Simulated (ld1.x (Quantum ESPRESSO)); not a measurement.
**Br: generating and testing a TM potential**

Task: generate the file, and judge it by its errors in other configurations, its logarithmic derivatives, its ghosts and its cutoff.

Program: ld1.x (Quantum ESPRESSO) 7.5. Reference atom: LDA (PW92), scalar-relativistic, spherical and spin-unpolarised. All values are calculated.

## (1) The design

The settings as typed:

```json
{
  "element": "bromine (Br, Z = 35)",
  "type": "norm-conserving Troullier–Martins (Kleinman–Bylander form)",
  "frozen core": "[Ar] 3d10",
  "valence charge": "7",
  "reference configuration": "4s2 4p3 (charge +2)",
  "partial waves": "4p (bound): rc 1.35 bohr; 4s (bound): rc 1.50 bohr",
  "local potential": "the s channel",
  "core correction": "a·sin(br)/r model core inside 1.05 bohr"
}
```

An earlier all-electron run gives the scale for the radii.

All-electron outer shells of the reference configuration (LDA (PW92), scalar-relativistic, ld1.x):

```json
{"shell": "4s", "level (eV)": "-42.07", "outermost node (bohr)": "0.67", "outermost maximum (bohr)": "1.38"}
{"shell": "4p", "level (eV)": "-28.43", "outermost node (bohr)": "0.70", "outermost maximum (bohr)": "1.58"}
{"shell": "4d", "level (eV)": "-11.58", "outermost node (bohr)": "0.79", "outermost maximum (bohr)": "2.39"}
{"shell": "4f", "level (eV)": "-3.98", "outermost node (bohr)": "–", "outermost maximum (bohr)": "5.72"}
```

## (2) Generation

Contents of Br.in:

```
 &input
   title='Br', zed=35., rel=1, dft='PW', iswitch=3,
   config='[Ar] 3d10 4s2 4p3',
   nld=2, rlderiv=1.65, eminld=-5.0, emaxld=5.0, deld=0.02
 /
 &inputp
   pseudotype=2, tm=.true., lloc=0,
   nlcc=.true., rcore=1.05,
   file_pseudopw='Br.UPF', file_wfcaegen='ae.wfc', file_wfcncgen='nc.wfc', file_beta='beta', file_chi='chi'
 /
2
4P  2  1   3.00   0.00  1.35  1.35  0.0
4S  1  0   2.00   0.00  1.50  1.50  0.0
 &test
   configts(1)='4s2 4p3'
 /
```

The run is started by

```bash
$ ld1.x < Br.in > Br.out
```

What the program wrote to Br.out (without the banner and most projector matrices):

```text
     Program LD1 v.7.5
     --------------------------- All-electron run ----------------------------

     Br
     scalar relativistic calculation

     atomic number is 35.00
     dft =PW   lsd =0 sic =0 latt =0  beta=0.20 tr2=1.0E-14
     Exchange-correlation= PW
                           (   1   4   0   0   0   0   0)
     mesh =1213 r(mesh) =  98.95369 a.u. xmin = -7.00 dx = 0.01250
     1 Ry =  13.60569312 eV, c = 137.03599908

     n l     nl                  e(Ry)          e(Ha)          e(eV)
     1 0     1S 1( 2.00)      -979.0408      -489.5204    -13320.5287
     2 0     2S 1( 2.00)      -128.9804       -64.4902     -1754.8683
     2 1     2P 1( 6.00)      -114.0857       -57.0428     -1552.2146
     3 0     3S 1( 2.00)       -19.2077        -9.6039      -261.3347
     3 1     3P 1( 6.00)       -14.5041        -7.2521      -197.3390
     3 2     3D 1(10.00)        -6.6941        -3.3471       -91.0783
     4 0     4S 1( 2.00)        -3.0920        -1.5460       -42.0692
     4 1     4P 1( 3.00)        -2.0895        -1.0448       -28.4295

     final scf error:  2.0E-15 reached in  24 iterations

     Etot =   -5203.610901 Ry,   -2601.805451 Ha,  -70798.733053 eV

     Ekin =    5314.529378 Ry,    2657.264689 Ha,   72307.855812 eV
     Encl =  -12497.535802 Ry,   -6248.767901 Ha, -170037.636919 eV
     Eh   =    2155.438487 Ry,    1077.719244 Ha,   29326.234606 eV
     Exc  =    -176.042964 Ry,     -88.021482 Ha,   -2395.186551 eV

     normalization and overlap integrals

     s(1S/1S) =  1.000000  <r> =   0.0428  <r2> =    0.0025  r(max) =   0.0279
     s(2S/2S) =  1.000000  <r> =   0.1898  <r2> =    0.0425  r(max) =   0.1604
     s(2P/2P) =  1.000000  <r> =   0.1656  <r2> =    0.0336  r(max) =   0.1280
     s(3S/3S) =  1.000000  <r> =   0.5524  <r2> =    0.3512  r(max) =   0.4817
     s(3P/3P) =  1.000000  <r> =   0.5646  <r2> =    0.3736  r(max) =   0.4817
     s(3D/3D) =  1.000000  <r> =   0.5892  <r2> =    0.4303  r(max) =   0.4305
     s(4S/4S) =  1.000000  <r> =   1.5866  <r2> =    2.8604  r(max) =   1.3766
     s(4P/4P) =  1.000000  <r> =   1.8487  <r2> =    3.9180  r(max) =   1.5796

     ------------------------ End of All-electron run ------------------------

     --------------------- Generating NC pseudopotential ---------------------

      Generating local pot.: lloc=0, matching radius rcloc =   1.5000

      Computing core charge for nlcc:

       r > 1.06 : true rho core
       r < 1.06 : rho core = a sin(br)/r    a=   9.56  b=   2.55

      Integrated core pseudo-charge :   5.14

      Wfc   4P  rcut= 1.343  Using Troullier-Martins method

     ------------------- End of pseudopotential generation -------------------

     [... the all-electron block is printed once more ...]


     Computing logarithmic derivative in   1.65024
     Computing logarithmic derivative in   1.65024
     Computing the partial wave expansion
       no projector for channel:   0
     R is outside the sphere for l=    1 j= 0.00

     ---------------------- Testing the pseudopotential ----------------------

     Br
     scalar relativistic calculation

     atomic number is 35.00   valence charge is  7.00
     dft =PW   lsd =0 sic =0 latt =0  beta=0.20 tr2=1.0E-14
     mesh =1213 r(mesh) =  98.95369 xmin = -7.00 dx = 0.01250

     n l     nl             e AE (Ry)        e PS (Ry)    De AE-PS (Ry)
     1 0     4S   1( 2.00)       -3.09203       -3.09204        0.00002
     2 1     4P   1( 3.00)       -2.08953       -2.08952       -0.00001

     eps = 3.5E-15  iter =  6

     Etot =   -5203.610901 Ry,   -2601.805451 Ha,  -70798.733053 eV
     Etotps =   -32.043090 Ry,     -16.021545 Ha,    -435.968455 eV

     Ekin =       7.129117 Ry,       3.564559 Ha,      96.996584 eV
     Encl =     -39.782023 Ry,     -19.891011 Ha,    -541.261990 eV
     Ehrt =      12.864499 Ry,       6.432249 Ha,     175.030419 eV
     Ecxc =     -12.138001 Ry,      -6.069001 Ha,    -165.145918 eV
     (Ecc =      -7.521759 Ry,      -3.760880 Ha,    -102.338749 eV)
     Epseu=      -0.116683 Ry,      -0.058341 Ha,      -1.587549 eV

     ---------------------- End of pseudopotential test ----------------------
```

Run time: 3.1 s. Hardware: 1 thread of Intel Xeon Platinum 8488C, shared host. This counts the later configuration tests of the new file too.

All-electron and pseudo partial waves u(r) = r·R(r), from the program's wave files:

```csv
r (bohr),4p AE,4p PS
0.075,0.2232,0.0047
0.150,0.1595,0.0187
0.225,-0.0806,0.0411
0.300,-0.2839,0.0709
0.375,-0.3807,0.1067
0.450,-0.3770,0.1470
0.525,-0.3020,0.1905
0.600,-0.1847,0.2366
0.675,-0.0476,0.2850
0.750,0.0937,0.3363
0.825,0.2295,0.3910
0.900,0.3536,0.4497
0.975,0.4630,0.5122
1.050,0.5564,0.5766
1.125,0.6338,0.6397
1.200,0.6958,0.6967
1.275,0.7434,0.7434
1.350,0.7779,0.7779
1.425,0.8009,0.8009
1.500,0.8137,0.8137
1.575,0.8177,0.8177
1.650,0.8141,0.8141
1.725,0.8043,0.8043
1.800,0.7891,0.7891
1.875,0.7698,0.7698
1.950,0.7470,0.7470
```

## (3) Transferability test

Contents of Br.test.in:

```
 &input
   title='Br', zed=35., rel=1, dft='PW', iswitch=2,
   config='[Ar] 3d10 4s2 4p3'
 /
 &test
   file_pseudo='Br.UPF', nconf=10,
   configts(1)='4s2 4p3',
   configts(2)='4s2 4p5',
   configts(3)='4s2 4p4',
   configts(4)='4s2 4p2',
   configts(5)='4s2 4p1',
   configts(6)='4s2 4p5.3',
   configts(7)='4s2 4p4.5',
   configts(8)='4s1 4p6',
   configts(9)='4s2 4p3', lsdts(9)=1,
   configts(10)='4s2 4p5', lsdts(10)=1
 /
```

The run is started by

```bash
$ ld1.x < Br.test.in > Br.test.out
```

Br.test.out, the pseudopotential blocks:

```text
     ---------------------- Testing the pseudopotential ----------------------

     Br
     scalar relativistic calculation

     atomic number is 35.00   valence charge is  7.00
     dft =PW   lsd =0 sic =0 latt =0  beta=0.20 tr2=1.0E-14
     mesh =1213 r(mesh) =  98.95369 xmin = -7.00 dx = 0.01250

     n l     nl             e AE (Ry)        e PS (Ry)    De AE-PS (Ry)
     1 0     4S   1( 2.00)       -3.09203       -3.09204        0.00002
     2 1     4P   1( 3.00)       -2.08953       -2.08952       -0.00001

     eps = 2.7E-15  iter =  6

     Etot =   -5203.610901 Ry,   -2601.805451 Ha,  -70798.733053 eV
     Etotps =   -32.043090 Ry,     -16.021545 Ha,    -435.968455 eV

     Ekin =       7.129117 Ry,       3.564559 Ha,      96.996583 eV
     Encl =     -39.782023 Ry,     -19.891011 Ha,    -541.261990 eV
     Ehrt =      12.864499 Ry,       6.432249 Ha,     175.030419 eV
     Ecxc =     -12.138001 Ry,      -6.069001 Ha,    -165.145918 eV
     (Ecc =      -7.521759 Ry,      -3.760880 Ha,    -102.338749 eV)
     Epseu=      -0.116683 Ry,      -0.058341 Ha,      -1.587549 eV

     ---------------------- End of pseudopotential test ----------------------

     ---------------------- Testing the pseudopotential ----------------------

     Br
     [...]
     n l     nl             e AE (Ry)        e PS (Ry)    De AE-PS (Ry)
     1 0     4S   1( 2.00)       -1.49350       -1.49154       -0.00196
     2 1     4P   1( 5.00)       -0.58817       -0.58707       -0.00110

     eps = 8.4E-16  iter =  9

     Etot =   -5206.230783 Ry,   -2603.115391 Ha,  -70834.378358 eV
     Etotps =   -34.661809 Ry,     -17.330904 Ha,    -471.597933 eV
     dEtot_ae =      -2.619882 Ry
     dEtot_ps =      -2.618718 Ry,   Delta E=      -0.001163 Ry

     [...]
     ---------------------- End of pseudopotential test ----------------------

     ---------------------- Testing the pseudopotential ----------------------

     Br
     [...]
     n l     nl             e AE (Ry)        e PS (Ry)    De AE-PS (Ry)
     1 0     4S   1( 2.00)       -2.24845       -2.24693       -0.00152
     2 1     4P   1( 4.00)       -1.29595       -1.29500       -0.00094

     eps = 4.1E-16  iter =  6

     Etot =   -5205.297027 Ry,   -2602.648514 Ha,  -70821.673965 eV
     Etotps =   -33.728971 Ry,     -16.864486 Ha,    -458.906031 eV
     dEtot_ae =      -1.686126 Ry
     dEtot_ps =      -1.685881 Ry,   Delta E=      -0.000245 Ry

     [...]
     ---------------------- End of pseudopotential test ----------------------

     ---------------------- Testing the pseudopotential ----------------------

     Br
     [...]
     n l     nl             e AE (Ry)        e PS (Ry)    De AE-PS (Ry)
     1 0     4S   1( 2.00)       -4.00557       -4.00819        0.00261
     2 1     4P   1( 2.00)       -2.95190       -2.95338        0.00148

     eps = 2.0E-16  iter =  6

     Etot =   -5201.095810 Ry,   -2600.547905 Ha,  -70764.513492 eV
     Etotps =   -29.526864 Ry,     -14.763432 Ha,    -401.733453 eV
     dEtot_ae =       2.515091 Ry
     dEtot_ps =       2.516226 Ry,   Delta E=      -0.001135 Ry

     [...]
     ---------------------- End of pseudopotential test ----------------------

     ---------------------- Testing the pseudopotential ----------------------

     Br
     [...]
     n l     nl             e AE (Ry)        e PS (Ry)    De AE-PS (Ry)
     1 0     4S   1( 2.00)       -4.97646       -4.98245        0.00599  !
     2 1     4P   1( 1.00)       -3.87093       -3.87386        0.00293

     eps = 7.8E-16  iter =  4

     Etot =   -5197.689221 Ry,   -2598.844611 Ha,  -70718.164495 eV
     Etotps =   -26.117461 Ry,     -13.058731 Ha,    -355.346162 eV
     dEtot_ae =       5.921680 Ry
     dEtot_ps =       5.925629 Ry,   Delta E=      -0.003949 Ry

     [...]
     ---------------------- End of pseudopotential test ----------------------

     ---------------------- Testing the pseudopotential ----------------------

     Br
     [...]
     n l     nl             e AE (Ry)        e PS (Ry)    De AE-PS (Ry)
     1 0     4S   1( 2.00)       -1.28899       -1.28709       -0.00190
     2 1     4P   1( 5.30)       -0.39674       -0.39574       -0.00100

     eps = 4.0E-15  iter =  9

     Etot =   -5206.378215 Ry,   -2603.189107 Ha,  -70836.384274 eV
     Etotps =   -34.808950 Ry,     -17.404475 Ha,    -473.599892 eV
     dEtot_ae =      -2.767314 Ry
     dEtot_ps =      -2.765860 Ry,   Delta E=      -0.001454 Ry

     [...]
     ---------------------- End of pseudopotential test ----------------------

     ---------------------- Testing the pseudopotential ----------------------

     Br
     [...]
     n l     nl             e AE (Ry)        e PS (Ry)    De AE-PS (Ry)
     1 0     4S   1( 2.00)       -1.85826       -1.85639       -0.00187
     2 1     4P   1( 4.50)       -0.92987       -0.92875       -0.00112

     eps = 6.2E-15  iter =  9

     Etot =   -5205.852443 Ry,   -2602.926222 Ha,  -70829.230783 eV
     Etotps =   -34.283960 Ry,     -17.141980 Ha,    -466.457039 eV
     dEtot_ae =      -2.241542 Ry
     dEtot_ps =      -2.240870 Ry,   Delta E=      -0.000672 Ry

     [...]
     ---------------------- End of pseudopotential test ----------------------

     ---------------------- Testing the pseudopotential ----------------------

     Br
     [...]
     n l     nl             e AE (Ry)        e PS (Ry)    De AE-PS (Ry)
     1 0     4S   1( 1.00)       -1.55205       -1.55061       -0.00144
     2 1     4P   1( 6.00)       -0.63158       -0.63070       -0.00088

     eps = 2.2E-15  iter = 10

     Etot =   -5205.317840 Ry,   -2602.658920 Ha,  -70821.957134 eV
     Etotps =   -33.749543 Ry,     -16.874772 Ha,    -459.185927 eV
     dEtot_ae =      -1.706938 Ry
     dEtot_ps =      -1.706453 Ry,   Delta E=      -0.000486 Ry

     [...]
     ---------------------- End of pseudopotential test ----------------------

     ---------------------- Testing the pseudopotential ----------------------

     Br
     [...]
     n l     nl             e AE (Ry)        e PS (Ry)    De AE-PS (Ry)
     1 0     4S   1( 1.00)       -3.16975       -3.17041        0.00066
     2 1     4P   1( 3.00)       -2.16546       -2.16569        0.00023
     1 0     4S   2( 1.00)       -2.96435       -2.96283       -0.00152
     2 1     4P   2( 0.00)       -1.96434       -1.96337       -0.00097

     eps = 3.5E-16  iter =  9

     Etot =   -5203.758583 Ry,   -2601.879292 Ha,  -70800.742371 eV
     Etotps =   -32.191745 Ry,     -16.095873 Ha,    -437.991009 eV
     dEtot_ae =      -0.147682 Ry
     dEtot_ps =      -0.148655 Ry,   Delta E=       0.000973 Ry

     [...]
     ---------------------- End of pseudopotential test ----------------------

     ---------------------- Testing the pseudopotential ----------------------

     Br
     [...]
     n l     nl             e AE (Ry)        e PS (Ry)    De AE-PS (Ry)
     1 0     4S   1( 1.00)       -1.51702       -1.51534       -0.00168
     2 1     4P   1( 3.00)       -0.61002       -0.60899       -0.00103
     1 0     4S   2( 1.00)       -1.46582       -1.46351       -0.00230
     2 1     4P   2( 2.00)       -0.56269       -0.56148       -0.00121

     eps = 7.1E-15  iter = 13

     Etot =   -5206.242598 Ry,   -2603.121299 Ha,  -70834.539110 eV
     Etotps =   -34.673672 Ry,     -17.336836 Ha,    -471.759339 eV
     dEtot_ae =      -2.631697 Ry
     dEtot_ps =      -2.630581 Ry,   Delta E=      -0.001115 Ry

     [...]
     ---------------------- End of pseudopotential test ----------------------
```

Excitation and ionisation energies from 4s2 4p3, with the error of the potential. Spin-polarised rows fill open shells by Hund's rule and count from the unpolarised reference. The frozen-core shift comes from a second all-electron run, not shown, with the core orbitals held at their reference shape; it is that run's ΔE less the relaxed one.

```tsv
valence configuration	charge	ΔE all-electron (eV)	error AE − PS (meV)	frozen-core shift (meV)
4s2 4p5	0	-35.645	-16	+15
4s2 4p4	+1	-22.941	-3.3	+5.3
4s2 4p2	+3	34.220	-15	+23
4s2 4p1	+4	80.569	-54	+113
4s2 4p5.3	-0.3	-37.651	-20	+18
4s2 4p4.5	+0.5	-30.498	-9.1	+11
4s1 4p6	0	-23.224	-6.6	+2.8
4s2 4p3 (spin-polarised)	+2	-2.009	+13	+11
4s2 4p5 (spin-polarised)	0	-35.806	-15	+16
```

## (4) Logarithmic derivatives

Taken from the files of the generation run. The phase is arctan(r·u′/u) with u = r·R, unwrapped, with energies in Ry. A pole is an energy at which the radial function vanishes at the test radius. The pseudo phase is shifted by a multiple of π to meet the all-electron one at the reference energy. Levels narrower than the energy grid can be missing from the poles. The last column is the largest difference on the grid between −1 and +1 Ry.

| channel | radius (bohr) | reference (Ry) | poles AE | poles PS | window around the reference with phases within 0.05 rad (Ry) | largest difference near zero (rad) |
| --- | --- | --- | --- | --- | --- | --- |
| s | 1.65 | -3.09 | 1.19 | 0.97 | below 4.4 | 0.011 |
| p | 1.65 | -2.09 | 3.20 | 3.75 | the whole range | 0.013 |

Phases (rad) along the scan:

```csv
E (Ry),p AE,p PS,s AE,s PS
-5.00,1.111,1.117,0.844,0.839
-4.48,1.042,1.048,0.611,0.606
-3.96,0.944,0.950,0.213,0.209
-3.44,0.792,0.797,-0.337,-0.338
-2.92,0.544,0.548,-0.799,-0.799
-2.40,0.143,0.144,-1.078,-1.079
-1.88,-0.369,-0.368,-1.242,-1.245
-1.36,-0.790,-0.786,-1.347,-1.351
-0.84,-1.054,-1.047,-1.418,-1.424
-0.32,-1.214,-1.206,-1.471,-1.478
0.20,-1.319,-1.308,-1.512,-1.520
0.72,-1.392,-1.380,-1.545,-1.556
1.24,-1.446,-1.432,-1.573,-1.586
1.76,-1.488,-1.472,-1.598,-1.614
2.28,-1.522,-1.505,-1.621,-1.640
2.80,-1.551,-1.531,-1.642,-1.665
3.32,-1.576,-1.554,-1.662,-1.692
3.84,-1.599,-1.574,-1.683,-1.720
4.36,-1.620,-1.592,-1.704,-1.753
4.88,-1.640,-1.608,-1.726,-1.791
```

## (5) Plane-wave convergence, by spherical Bessel functions

A separate test, outside the generator: the pseudo-atom's Hamiltonian at the reference potential is diagonalised in spherical Bessel functions j_l(qr) that vanish at 20 bohr, with q² up to the cutoff.

All-electron valence levels (Ry): 4p -2.0895, 4s -3.0920. The lowest levels of each channel (Ry) by cutoff; the last column sums, over occupied levels, occupation times the distance from the level at 400 Ry. A positive value at high cutoff is not a bound level.

```csv
cutoff (Ry),p #1,p #2,s #1,d #1,f #1,Σ f·Δε (mRy)
8,-2.0652,-0.6365,-2.8368,-0.8674,-0.2904,583.4
18,-2.0768,-0.6466,-3.0692,-0.8859,-0.2912,83.9
35,-10.3598,-2.0787,-3.0812,-0.8918,-0.2912,54.0
55,-15.0739,-2.0876,-3.0911,-0.8935,-0.2912,7.6
90,-15.6830,-2.0890,-3.0918,-0.8937,-0.2912,2.1
110,-15.9696,-2.0894,-3.0920,-0.8937,-0.2912,0.5
140,-15.9895,-2.0894,-3.0920,-0.8937,-0.2912,0.2
400,-16.0552,-2.0895,-3.0920,-0.8937,-0.2912,0.0
```

The sum stays within 10 mRy from 55 Ry and within 1 mRy from 110 Ry. The sum leaves out empty levels, which can need more. Ghost test: ghost state, bound below the all-electron valence or empty levels of the same l: p at -218.4 eV.

## (6) Results

| quantity | value |
| --- | --- |
| cutoffs for 10 and 1 mRy, occupied levels | 55 Ry and 110 Ry |
| bound ghosts | p at -218.44 eV |
| largest test error (AE − PS), unpolarised tests | -54 meV, for 4s2 4p1 |
| largest phase difference near zero energy, channels read | 0.013 rad |

**Reading.** It has a bound ghost (p), a state that the atom doesn't have, and that rules the file out. By total energies transferability is fair: the largest error is 54 meV on 80.6 eV, for 4s2 4p1. That test lies far up in energy; among those under 40 eV, nearer to bonding, the largest error is 20 meV. By its cutoff, 55 Ry for the looser tolerance, it is of middling hardness. The slowest occupied level is 4p: taken alone it needs 70 Ry to come within 1 mRy, against 55 Ry for 4s. Near zero energy the phases of the channels with partial waves agree within 0.013 rad. All of this concerns the isolated atom, not yet a solid.
